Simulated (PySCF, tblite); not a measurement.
# C₅H₁₀FOP: geometry, infrared bands and NMR shifts

What infrared bands and NMR shifts should C₅H₁₀FOP (`CO[C@@H]1PCC[C@@H]1F`) show?

The runs use tblite 0.8.0 and PySCF 2.14.0, with density-fitted response routines of our own; the level of theory stands in each step. All values are computed, except where a source is named. Atoms count from 0, in the outputs and in this text.

**1. Starting geometry**

18 atoms, charge 0, multiplicity 1; geometry from: force field or distance geometry start.

Bonds of the start (Å): C0–O1 1.41, O1–C2 1.40, C2–P3 1.88, P3–C4 1.87, C4–C5 1.52, C5–C6 1.54, C6–F7 1.38, C6–C2 1.53, C0–H8 1.12, C0–H9 1.12, C0–H10 1.10, C2–H11 1.10, P3–H12 1.42, C4–H13 1.11, C4–H14 1.11, C5–H15 1.10, C5–H16 1.13, C6–H17 1.13.

**2. Optimising the geometry with GFN2-xTB**

Job settings and geometry (Å):

```
{"job": {"kind": "relax", "xc": "GFN2-xTB", "basis": "xTB"}, "charge": 0, "multiplicity": 1}
C      2.708500     0.307700    -0.254800
O      1.388800     0.299700    -0.764200
C      0.490700    -0.239900     0.165300
P     -0.469100    -1.678600    -0.581200
C     -2.061900    -0.754400    -0.909800
C     -1.509400     0.660400    -0.926900
C     -0.698100     0.695200     0.376400
F     -0.312900     1.963300     0.749800
H      2.964400    -0.758500    -0.032700
H      2.676300     0.845500     0.725400
H      3.398800     0.773300    -0.966800
H      0.970500    -0.545000     1.110100
H      0.123300    -2.177100    -1.775000
H     -2.511300    -1.048900    -1.882300
H     -2.756400    -0.808900    -0.046400
H     -2.279800     1.445100    -0.912000
H     -0.798600     0.808800    -1.791400
H     -1.332600     0.218500     1.175200
```

On the command line:

```console
OMP_NUM_THREADS=1 python probes_run.py task.json out
```

One launch serves the whole session: the jobs run in the order shown.

The log of the run:

```text
step      E/eV     max force
  0    -736.80151    3.561
  1    -737.10102    2.469
  2    -737.41234    1.007
  3    -737.47462    0.905
  4    -737.56022    0.557
  5    -737.58779    0.397
  6    -737.62790    0.506
  7    -737.66132    0.518
  8    -737.69983    0.453
  9    -737.72239    0.345
 10    -737.74371    0.347
 11    -737.76563    0.403
 12    -737.78423    0.351
 13    -737.79610    0.257
 14    -737.80323    0.226
 15    -737.80901    0.156
 16    -737.81412    0.153
 17    -737.81747    0.132
 18    -737.81970    0.102
 19    -737.82172    0.115
 20    -737.82380    0.119
 21    -737.82587    0.108
 22    -737.82766    0.092
 23    -737.82900    0.088
 24    -737.83000    0.076
 25    -737.83086    0.073
 26    -737.83169    0.066
 27    -737.83252    0.090
 28    -737.83331    0.081
 29    -737.83403    0.064
 30    -737.83475    0.063
 31    -737.83555    0.069
 32    -737.83646    0.074
 33    -737.83745    0.085
 34    -737.83850    0.088
 35    -737.83963    0.081
 36    -737.84093    0.098
 37    -737.84245    0.106
 38    -737.84424    0.118
 39    -737.84637    0.138
 40    -737.84870    0.124
 41    -737.85088    0.099
 42    -737.85284    0.099
 43    -737.85451    0.099
 44    -737.85603    0.093
 45    -737.85762    0.092
 46    -737.85884    0.126
 47    -737.85978    0.137
 48    -737.86166    0.076
 49    -737.86306    0.081
 50    -737.86521    0.109
 51    -737.86703    0.127
 52    -737.86910    0.113
 53    -737.87101    0.120
 54    -737.87292    0.135
 55    -737.87517    0.131
 56    -737.87814    0.154
 57    -737.88117    0.136
 58    -737.88337    0.140
 59    -737.88494    0.101
 60    -737.88639    0.115
 61    -737.88793    0.110
 62    -737.88931    0.085
 63    -737.89033    0.083
 64    -737.89082    0.074
 65    -737.89173    0.067
 66    -737.89266    0.066
 67    -737.89348    0.044
 68    -737.89390    0.043
 69    -737.89411    0.039
 70    -737.89429    0.029
 71    -737.89446    0.024
 72    -737.89459    0.023
 73    -737.89470    0.022
 74    -737.89478    0.020
 75    -737.89484    0.021
 76    -737.89489    0.017
 77    -737.89494    0.016
 78    -737.89501    0.019
 79    -737.89510    0.019
 80    -737.89522    0.020
 81    -737.89536    0.024
 82    -737.89551    0.027
 83    -737.89568    0.030
 84    -737.89588    0.034
 85    -737.89608    0.031
 86    -737.89622    0.030
 87    -737.89632    0.027
 88    -737.89640    0.021
 89    -737.89651    0.023
 90    -737.89662    0.024
 91    -737.89672    0.022
 92    -737.89677    0.020
 93    -737.89681    0.017
 94    -737.89685    0.014
 95    -737.89694    0.013
 96    -737.89696    0.012
 97    -737.89699    0.012
 98    -737.89700    0.011
 99    -737.89701    0.009
```

Step by step: (not every step is listed)

| step | energy from step 0 (eV) | largest force (eV/Å) |
| --- | --- | --- |
| 0 | 0.0000 | 3.5606 |
| 1 | -0.2995 | 2.4688 |
| 2 | -0.6108 | 1.0068 |
| 3 | -0.6731 | 0.9049 |
| 4 | -0.7587 | 0.5570 |
| 5 | -0.7863 | 0.3968 |
| 6 | -0.8264 | 0.5061 |
| 7 | -0.8598 | 0.5179 |
| 8 | -0.8983 | 0.4530 |
| 16 | -1.0126 | 0.1530 |
| 24 | -1.0285 | 0.0763 |
| 32 | -1.0349 | 0.0740 |
| 40 | -1.0472 | 0.1243 |
| 48 | -1.0602 | 0.0760 |
| 56 | -1.0766 | 0.1539 |
| 64 | -1.0893 | 0.0737 |
| 72 | -1.0931 | 0.0227 |
| 80 | -1.0937 | 0.0205 |
| 88 | -1.0949 | 0.0212 |
| 94 | -1.0953 | 0.0142 |
| 95 | -1.0954 | 0.0130 |
| 96 | -1.0955 | 0.0119 |
| 97 | -1.0955 | 0.0117 |
| 98 | -1.0955 | 0.0112 |
| 99 | -1.0955 | 0.0088 |

Close pairs (by a distance rule), those that changed most:

| bond | before (Å) | after (Å) | change (Å) |
| --- | --- | --- | --- |
| C5–H16 | 1.129 | 1.092 | -0.037 |
| P3–H12 | 1.423 | 1.396 | -0.027 |
| C6–H17 | 1.126 | 1.099 | -0.027 |
| C0–H9 | 1.119 | 1.093 | -0.026 |
| C0–H8 | 1.119 | 1.096 | -0.023 |
| C4–H13 | 1.111 | 1.090 | -0.021 |
| C4–H14 | 1.109 | 1.094 | -0.016 |
| C5–C6 | 1.536 | 1.522 | -0.014 |

The end geometry stands in the next job.

**3. Harmonic vibrations with GFN2-xTB**

Job settings and geometry (Å):

```
{"job": {"kind": "ir", "xc": "GFN2-xTB", "basis": "xTB"}, "charge": 0, "multiplicity": 1}
C      2.588895     0.376976    -0.225401
O      1.438020    -0.244775    -0.753598
C      0.424510    -0.535677     0.174947
P     -0.586105    -1.910971    -0.638815
C     -2.010229    -0.738060    -0.971587
C     -1.465351     0.675892    -0.827830
C     -0.570453     0.615663     0.401446
F      0.073086     1.811061     0.627274
H      3.002798    -0.213150     0.600262
H      2.379647     1.390042     0.126014
H      3.308861     0.414814    -1.040756
H      0.862929    -0.861148     1.130475
H      0.037035    -1.691480    -1.868391
H     -2.433597    -0.933058    -1.956791
H     -2.789159    -0.924027    -0.226582
H     -2.257979     1.414900    -0.709421
H     -0.849788     0.948366    -1.687280
H     -1.161880     0.410947     1.304858
```

The log of the run:

```text
mode    cm-1     km/mol
  1      48.6      4.82
  2     105.3      4.05
  3     184.1      2.97
  4     201.5      0.57
  5     229.8      3.13
  6     243.9      0.28
  7     343.0      2.70
  8     347.5     10.27
  9     437.3     17.66
 10     493.5      5.40
 11     626.9      5.76
 12     682.2     18.19
 13     748.3      3.05
 14     777.5      4.45
 15     853.5     20.31
 16     866.3      1.39
 17     883.9      4.17
 18     964.4     13.60
 19    1007.9      2.00
 20    1025.0     14.39
 21    1055.0     39.81
 22    1069.4     52.74
 23    1107.0      3.15
 24    1114.0     77.25
 25    1135.7      2.35
 26    1145.9     10.80
 27    1159.1     10.23
 28    1200.7      1.17
 29    1246.1      3.61
 30    1270.1      5.14
 31    1278.1      8.10
 32    1310.5     10.29
 33    1327.9     25.08
 34    1407.6      1.09
 35    1449.2      1.59
 36    1467.7      4.75
 37    1472.7      2.71
 38    1481.9      4.87
 39    2307.5     94.78
 40    2859.7     35.68
 41    2897.8     45.95
 42    2922.2     48.64
 43    2951.1     16.73
 44    2970.4     24.82
 45    2990.3     18.62
 46    2993.2     21.47
 47    2998.2     22.50
 48    3026.4     18.31
```

The strongest bands and the atoms that carry them (share of the mass-weighted mode):

| cm⁻¹ | km/mol | atoms |
| --- | --- | --- |
| 1055 | 39.8 | C6 38 %, F7 19 % |
| 1069 | 52.7 | C6 20 %, H15 15 %, H17 12 %, C5 10 % |
| 1114 | 77.2 | O1 30 %, C2 22 %, C0 14 % |
| 1328 | 25.1 | H17 31 %, H11 17 %, H16 15 %, C6 15 % |
| 2308 | 94.8 | H12 97 % |
| 2860 | 35.7 | H11 92 % |
| 2898 | 46.0 | H17 92 % |
| 2922 | 48.6 | H8 91 % |

**4. NMR shieldings: PBE0/pcSseg-1**

Same as in step 3 but for these lines:

```diff
@@ -1,2 +1,2 @@
-{"job": {"kind": "ir", "xc": "GFN2-xTB", "basis": "xTB"}, "charge": 0, "multiplicity": 1}
+{"job": {"kind": "nmr", "xc": "PBE0", "basis": "pcSseg-1"}, "charge": 0, "multiplicity": 1}
 C      2.588895     0.376976    -0.225401
```

Level: GIAO PBE0/pcSseg-1 NMR shielding, non-relativistic, gas phase.

The log of the run:

```text
coarse grid: 15432 points
cycle   1  E = -712.1989349864  dE =  9.900e-01  |g| = 6.782e-01  |ddm| = 3.721e+00
cycle   2  E = -712.1116047647  dE =  8.733e-02  |g| = 9.937e-01  |ddm| = 1.345e+00
cycle   3  E = -712.2810030038  dE = -1.694e-01  |g| = 8.593e-02  |ddm| = 8.839e-01
cycle   4  E = -712.2821341225  dE = -1.131e-03  |g| = 4.121e-02  |ddm| = 9.190e-02
cycle   5  E = -712.2824901464  dE = -3.560e-04  |g| = 7.471e-03  |ddm| = 4.173e-02
cycle   6  E = -712.2825021068  dE = -1.196e-05  |g| = 2.484e-03  |ddm| = 1.023e-02
cycle   7  E = -712.2825035605  dE = -1.454e-06  |g| = 3.574e-04  |ddm| = 2.838e-03
final grid: 144504 points
cycle   8  E = -712.3500244549  dE = -4.632e-05  |g| = 1.177e-02  |ddm| = 3.598e-02
cycle   9  E = -712.3499951458  dE =  2.931e-05  |g| = 1.716e-02  |ddm| = 2.059e-02
cycle  10  E = -712.3500528600  dE = -5.771e-05  |g| = 1.373e-03  |ddm| = 1.293e-02
cycle  11  E = -712.3500532443  dE = -3.843e-07  |g| = 2.714e-04  |ddm| = 1.496e-03
cycle  12  E = -712.3500532594  dE = -1.516e-08  |g| = 7.500e-05  |ddm| = 3.897e-04
cycle  13  E = -712.3500532606  dE = -1.227e-09  |g| = 3.206e-05  |ddm| = 1.284e-04
cycle  14  E = -712.3500532609  dE = -2.160e-10  |g| = 5.172e-06  |ddm| = 2.693e-05
converged SCF energy = -712.3500532609

GIAO shielding tensors (ppm)
atom      isotropic    diamagn.    paramagn.     s11        s22        s33       span
  0 C      123.483     244.120    -120.637     88.608     97.918    183.925     95.317
  1 O      293.761     396.562    -102.801    231.306    317.271    332.708    101.403
  2 C      104.736     250.681    -145.945     84.576     90.777    138.855     54.279
  3 P      372.731     965.377    -592.646    304.055    324.512    489.626    185.571
  4 C      171.423     254.703     -83.281    158.424    171.111    184.733     26.309
  5 C      152.586     250.161     -97.575    127.615    159.662    170.482     42.867
  6 C       82.786     241.557    -158.771     36.747     74.107    137.504    100.757
  7 F      401.454     474.125     -72.670    379.950    399.518    424.894     44.943
  8 H       28.457      29.037      -0.580     24.492     26.021     34.859     10.367
  9 H       27.584      29.984      -2.400     21.957     27.018     33.777     11.820
 10 H       27.927      28.354      -0.427     23.780     24.954     35.046     11.266
 11 H       27.868      32.518      -4.650     25.537     26.684     31.383      5.846
 12 H       28.221      30.170      -1.949     24.303     27.846     32.514      8.211
 13 H       30.075      29.304       0.771     25.723     26.517     37.985     12.262
 14 H       30.589      30.373       0.216     25.282     28.040     38.444     13.162
 15 H       29.550      30.049      -0.499     24.555     27.459     36.637     12.083
 16 H       29.270      31.425      -2.155     26.009     28.235     33.566      7.558
 17 H       27.066      31.379      -4.313     23.855     27.640     29.703      5.848
```

Wall time 38 s (1 thread of Arm Neoverse V1, shared host); peak memory 0.85 GiB.

The references, computed at this level on geometries of the same kind, shield at (ppm): 1H TMS 31.72, 13C TMS 186.9, 19F CFCl3 170.9, 17O H2O 336.1, 31P H3PO4 318.4. Their shielding less the atom's gives the shift. The references are single molecules in the gas phase, so shifts against H2O, NH3, PH3, H3PO4 or CFCl3 are not on the usual liquid scales and can be off by tens of ppm. Atoms listed in one row are averaged.

```csv
atoms,environment,σ (ppm),δ (ppm),δ scaled to CDCl3
C6,sp3 CH bonded to F,82.8,104.1,99.7
C2,sp3 CH bonded to O and P,104.7,82.2,78.3
C0,methyl carbon bonded to O,123.5,63.4,60.0
C5,sp3 CH2 in a ring,152.6,34.3,31.6
C4,sp3 CH2 bonded to P,171.4,15.5,13.2
H17,hydrogen on an sp3 CH bonded to F,27.07,4.65,4.49
H11,hydrogen on an sp3 CH bonded to O and P,27.87,3.85,3.73
"H8, H9, H10",hydrogen on a methyl carbon bonded to O,27.99,3.73,3.62
H12,"hydrogen on a phosphorus bonded to 2 C, in a 5-membered ring",28.22,3.50,–
H16,hydrogen on an sp3 CH2 in a ring,29.27,2.45,2.41
H15,hydrogen on an sp3 CH2 in a ring,29.55,2.17,2.15
H13,hydrogen on an sp3 CH2 bonded to P,30.08,1.64,1.65
H14,hydrogen on an sp3 CH2 bonded to P,30.59,1.13,1.17
O1,ether oxygen,293.8,42.3,–
P3,"phosphorus bonded to 2 C, H, in a 5-membered ring",372.7,-54.4,–
F7,fluorine on an sp3 carbon,401.5,-230.5,–
```

The scaled column applies a straight-line fit of computed shieldings to shifts measured in CDCl3, and one for carbons that bear F (root-mean-square error 0.16 ppm for H, 1.9 ppm for C).

Charges from the same density, by scheme (e):

```csv
atoms,Mulliken,IAO,Hirshfeld,ESP fit
C0,-0.02,-0.21,-0.05,-0.18
O1,-0.51,-0.39,-0.13,-0.33
C2,-0.22,-0.09,-0.01,0.35
P3,0.31,0.30,0.09,-0.35
C4,-0.50,-0.44,-0.11,-0.09
C5,-0.19,-0.28,-0.09,-0.26
C6,0.25,0.16,0.05,0.25
F7,-0.33,-0.32,-0.10,-0.27
```

Mayer bond orders: C0–O1 0.91, O1–C2 0.92, C2–P3 0.91, P3–C4 0.98, C4–C5 1.01, C5–C6 0.99, C6–F7 0.88, C6–C2 0.95.

Ring of atoms C2, P3, C4, C5, C6: NICS(0) -6.7, NICS(1) -4.7, NICS(1)zz -2.1 ppm (means of both faces; NICS(1) differs between them: -6.2 and -3.1).

The two faces differ (NICS(1)zz -5.5 and 1.3 ppm).

Orbitals, density, ELF and potential are computed afterwards from the orbital file.

Frontier orbitals at PBE0/pcSseg-1, with the share of their density that lies nearest to each atom:

```
orbital  energy (eV)                      lies on
   HOMO        -6.91     P3 49 %; O1 15 %; C2 8 %
   LUMO         0.62  P3 32 %; H12 15 %; H13 11 %
```

ELF in a plane through or near 6 of the atoms.

Ten even steps from ' ' (0.00) to '@' (1.00):
```
                                                        
                                                        
                                                        
                        ..::..                          
                    ..==####**..    ::::                
            ....    --####%%##..  --%%@@**::            
          ++@@@@%%  ::%%%%##==..::**@@@@%%--            
          **@@@@@@++  --++==--######@@@@++..            
          ==@@@@@@%%      ::++%%++..**==                
          ::==----++--==....::====**@@**::..            
        ..====..::%%##%%**..    --%%**==++==..          
        ::++##**==##--==**......::++==##@@@@**..        
        ..--==--..++@@%%==  --++--++**@@@@@@%%::        
          ....    ==####..::@@@@**::::**@@@@**..        
                    ..    %%@@@@@@--    ....            
                        ..@@@@@@%%::                    
                          --++++::                      
                                                        
                                                        
                                                        
```
The map spans 11.5 Å across and 9.5 Å up, centred on the molecule. Atoms in the plane (x, y in Å): C0 (-2.6, -0.1), O1 (-1.3, -0.7), C5 (1.4, 0.6), F7 (-0.5, 2.0), H9 (-2.6, 0.9), H12 (0.5, -2.2).

On the surface of density 0.002 e/bohr³ the electrostatic potential runs from -1.12 V near O1 to 1.00 V near H17.

**5. Summary of results**

| quantity | value |
| --- | --- |
| strongest single infrared mode (GFN2-xTB) | 2308 cm⁻¹, 95 km/mol |
| zero-point energy (GFN2-xTB) | 89.6 kcal/mol |
| 13C shifts against TMS (PBE0/pcSseg-1) | 104.1, 82.2, 63.4, 34.3, 15.5 ppm |
| 1H shifts against TMS (PBE0/pcSseg-1, means over atoms taken as alike) | 4.65, 3.85, 3.73, 3.50, 2.45, 2.17, 1.64, 1.13 ppm |
| 17O shifts against H2O (PBE0/pcSseg-1) | 42.3 ppm |
| 31P shifts against H3PO4 (PBE0/pcSseg-1) | -54.4 ppm |
| 19F shifts against CFCl3 (PBE0/pcSseg-1) | -230.5 ppm |
| surface potential, least and greatest | -1.12 V and 1.00 V |

In words: Over 99 steps the energy fell by 1.096 eV; of the close pairs, C5–H16 changed most, 1.129 to 1.092 Å. No mode is imaginary among the 48: a minimum at this level. The strongest single mode, at 2308 cm⁻¹, moves mainly H12. GFN2-xTB is a fitted tight-binding method: band positions and strengths are rough. Its intensities can rank the bands wrongly. The most deshielded hydrogen is H17 (hydrogen on an sp3 CH bonded to F), at 4.65 ppm: its carbon carries F, hence the downfield position. At PBE0/pcSseg-1: The largest span, 186 ppm, is at P3, where the paramagnetic term is -593 ppm.
